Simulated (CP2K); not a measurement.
# C2H5AlBN (SMILES B[C]1=C[NH][AlH]1): PM3

Aim: the energy change on altering one bond length of C2H5AlBN at PM3, from 2 runs. 

The calculation is run with CP2K 2026.2.

4 further runs of the same task are left out: 2 that didn't finish, 2 set aside as unsound or not needed.

## 1. The structure to begin with

C2H5AlBN: 10 atoms, total charge 0, spin state singlet. As SMILES, `B[C]1=C[NH][AlH]1`. The coordinates come from a PBE0-D4/def2-TZVP relaxation.

Bond lengths: B1–C2 1.492 Å, C2–C3 1.391 Å, C3–N4 1.360 Å, C2–Al5 1.916 Å, N4–Al5 1.853 Å, B1–H6 1.207 Å, B1–H7 1.201 Å, C3–H8 1.094 Å, N4–H9 1.004 Å, Al5–H10 1.581 Å. Some angles: B1–C2–C3 124.0°, B1–C2–Al5 153.2°, C3–C2–Al5 82.9°, C2–C3–N4 115.0°, C3–N4–Al5 86.1°, C2–Al5–N4 76.0°, C2–B1–H6 119.4°, C2–B1–H7 122.5°, C2–C3–H8 124.7°, N4–C3–H8 120.3°.

## 2. A single-point energy at PM3

Contents of job.inp:

```
&GLOBAL
  PROJECT_NAME job
  RUN_TYPE ENERGY
  PRINT_LEVEL MEDIUM
&END GLOBAL
&FORCE_EVAL
  METHOD QS
  &DFT
    # Quickstep
    &QS
      METHOD PM3
      EPS_DEFAULT 1.0E-10
      &SE
        &COULOMB
          CUTOFF [angstrom] 50
          RC_RANGE [angstrom] 0
        &END COULOMB
        &EXCHANGE
          CUTOFF [angstrom] 50
          RC_RANGE [angstrom] 0
        &END EXCHANGE
      &END SE
    &END QS
    &POISSON
      PERIODIC NONE
      POISSON_SOLVER ANALYTIC
    &END POISSON
    &SCF
      SCF_GUESS ATOMIC
      EPS_SCF 1.0E-07
      MAX_SCF 80
      &DIAGONALIZATION
        ALGORITHM STANDARD
      &END DIAGONALIZATION
      &MIXING
        METHOD DIRECT_P_MIXING
        ALPHA 0.4
      &END MIXING
    &END SCF
    &PRINT
      &MOMENTS
        PERIODIC F
        REFERENCE COM
        MAX_MOMENT 1
      &END MOMENTS
      &MO ON
        ENERGIES T
        OCCUPATION_NUMBERS T
        NDIGITS 6
        &EACH
          QS_SCF 0
        &END EACH
        ADD_LAST NUMERIC
      &END MO
      &HIRSHFELD OFF
      &END HIRSHFELD
    &END PRINT
  &END DFT
  &SUBSYS
    &CELL
      ABC 17.6 14.4 16.7
      PERIODIC NONE
    &END CELL
    &COORD
      SCALED T
      B    0.40486648   0.53949306   0.41932635
      C    0.46788920   0.51630556   0.47560778
      C    0.45816193   0.46671528   0.54633234
      N    0.52270170   0.45267361   0.58947605
      Al   0.57199716   0.51784028   0.50909880
      H    0.34107670   0.51451389   0.43471557
      H    0.41491193   0.58245833   0.35861377
      H    0.40373011   0.43977778   0.56785329
      H    0.52105966   0.41754167   0.64138623
      H    0.65892330   0.54357639   0.50055389
    &END COORD
  &END SUBSYS
&END FORCE_EVAL
```

The run is started by

```
$ OMP_NUM_THREADS=1 cp2k.psmp -i job.inp > job.out 2>&1
```

Output (excerpt; [...] marks lines left out):

```text
CP2K| version string:                                       CP2K version 2026.2
[...]
 GLOBAL| Method name                                                        CP2K
[...]
 GLOBAL| Run type                                                         ENERGY
[...]
                             - Atoms:                                         10
[...]
                             - Spherical basis functions:                     25
[...]
 Number of electrons:                                                         24
[...]
     1 P_Mix/Diag. 0.40E+00    0.0     0.71909289       -15.1949384806 -1.52E+01
[...]
    42 DIIS/Diag.  0.75E-07    0.0     0.00000010       -21.3373549926 -3.55E-14
  *** SCF run converged in    42 steps ***
  Core-core repulsion energy [eV]:                           1384.12481275925370
  Core Hamiltonian energy [eV]:                              -881.44886736290471
  Two-electron integral energy [eV]:                        -2166.58980516733209
  Electronic energy [eV]:                                   -1964.74376994657064
  Total energy [eV]:                                         -580.61895718731705
  Atomic reference energy [eV]:                               584.76423901579335
  Heat of formation [kcal/mol]:                                95.59247745605445
[...]
 SE_DIPOLE| Moment [Debye]         -1.23531032       1.00886469      -2.15058330
 SE_DIPOLE| Derivative [a.u.]       0.00000000       0.00000000       0.00000000
 ENERGY| Total FORCE_EVAL ( QS ) energy [hartree]            -21.337354992602592
[...]
```

Wall time 0.24 s (1 thread of Arm Neoverse V2, shared host).

## 3. The distorted shape, same level

Contents of mol.inp:

```
&GLOBAL
   PROJECT mol
   RUN_TYPE ENERGY
   PRINT_LEVEL MEDIUM
&END

&FORCE_EVAL
   METHOD QS
   &DFT
      CHARGE 0
      MULTIPLICITY 1
      &QS
         METHOD PM3
         EPS_DEFAULT 1.0E-10
         &SE
            &COULOMB
               CUTOFF [angstrom] 50
               RC_RANGE [angstrom] 0
            &END
            &EXCHANGE
               CUTOFF [angstrom] 50
               RC_RANGE [angstrom] 0
            &END
         &END
      &END
      &POISSON
         PERIODIC NONE
         POISSON_SOLVER ANALYTIC
      &END
      # self-consistent field
      &SCF
         SCF_GUESS ATOMIC
         EPS_SCF 1.0E-07
         MAX_SCF 80
         &DIAGONALIZATION
            ALGORITHM STANDARD
         &END
         &MIXING
            METHOD DIRECT_P_MIXING
            ALPHA 0.4
         &END
      &END
      # extra output
      &PRINT
         &MOMENTS
            PERIODIC F
            REFERENCE COM
            MAX_MOMENT 1
         &END
         &MO ON
            ENERGIES T
            OCCUPATION_NUMBERS T
            NDIGITS 6
            &EACH
               QS_SCF 0
            &END
            ADD_LAST NUMERIC
         &END
         &HIRSHFELD OFF
         &END
      &END
   &END
   # structure
   &SUBSYS
      &CELL
         ABC [angstrom] 17.6 14.9 17.5
         PERIODIC NONE
      &END
      &COORD
         SCALED T
         B    0.40486648   0.52155893   0.44618840
         C    0.46788920   0.49914953   0.49989697
         C    0.45816193   0.45122336   0.56738840
         N    0.52270170   0.43765289   0.60855983
         Al   0.57199716   0.50063275   0.53185697
         H    0.34107670   0.49741799   0.46087411
         H    0.42294807   0.59630013   0.34190303
         H    0.40373011   0.42518980   0.58792554
         H    0.52105966   0.40369987   0.65809697
         H    0.65892330   0.52550523   0.52370269
      &END
   &END
&END
```

The run is started by

```
$ OMP_NUM_THREADS=1 cp2k.psmp -i mol.inp -o mol.out
```

Output (excerpt; [...] marks lines left out):

```text
CP2K| version string:                                       CP2K version 2026.2
[...]
 GLOBAL| Method name                                                        CP2K
[...]
 GLOBAL| Run type                                                         ENERGY
[...]
                             - Atoms:                                         10
[...]
                             - Spherical basis functions:                     25
[...]
 Number of electrons:                                                         24
[...]
     1 P_Mix/Diag. 0.40E+00    0.0     0.71880384       -15.2759065191 -1.53E+01
[...]
    29 DIIS/Diag.  0.74E-07    0.0     0.00000009       -21.2083048759 -5.68E-14
  *** SCF run converged in    29 steps ***
  Core-core repulsion energy [eV]:                           1360.53645669287516
  Core Hamiltonian energy [eV]:                              -876.46147915547726
  Two-electron integral energy [eV]:                        -2122.36460492392052
  Electronic energy [eV]:                                   -1937.64378161743775
  Total energy [eV]:                                         -577.10732492456248
  Atomic reference energy [eV]:                               584.76423901579335
  Heat of formation [kcal/mol]:                               176.57264763538990
[...]
 SE_DIPOLE| Moment [Debye]         -1.47925400       2.03324972      -4.00430659
 SE_DIPOLE| Derivative [a.u.]       0.00000000       0.00000000       0.00000000
 ENERGY| Total FORCE_EVAL ( QS ) energy [hartree]            -21.208304875884309
[...]
```

It took 0.22 s on 1 thread of Arm Neoverse V2, shared host.

## 4. Outcome

At PM3:

| quantity | value |
| --- | --- |
| first shape: total energy | -21.33735 Eh |
| first shape: dipole moment | 2.68 D |
| first shape: HOMO energy | -8.05 eV |
| first shape: heat of formation | 95.6 kcal/mol |
| distorted shape: total energy | -21.20830 Eh |
| distorted shape: dipole moment | 4.73 D |
| distorted shape: HOMO energy | -7.90 eV |
| distorted shape: heat of formation | 176.6 kcal/mol |
| energy change with the B1–H7 bond stretched from 1.201 to 2.161 Å | 3.512 eV |

With the B1–H7 bond stretched from 1.201 to 2.161 Å the energy rises by 3.51 eV (81 kcal/mol). The first shape isn't relaxed at this level, so the change isn't measured from a minimum.
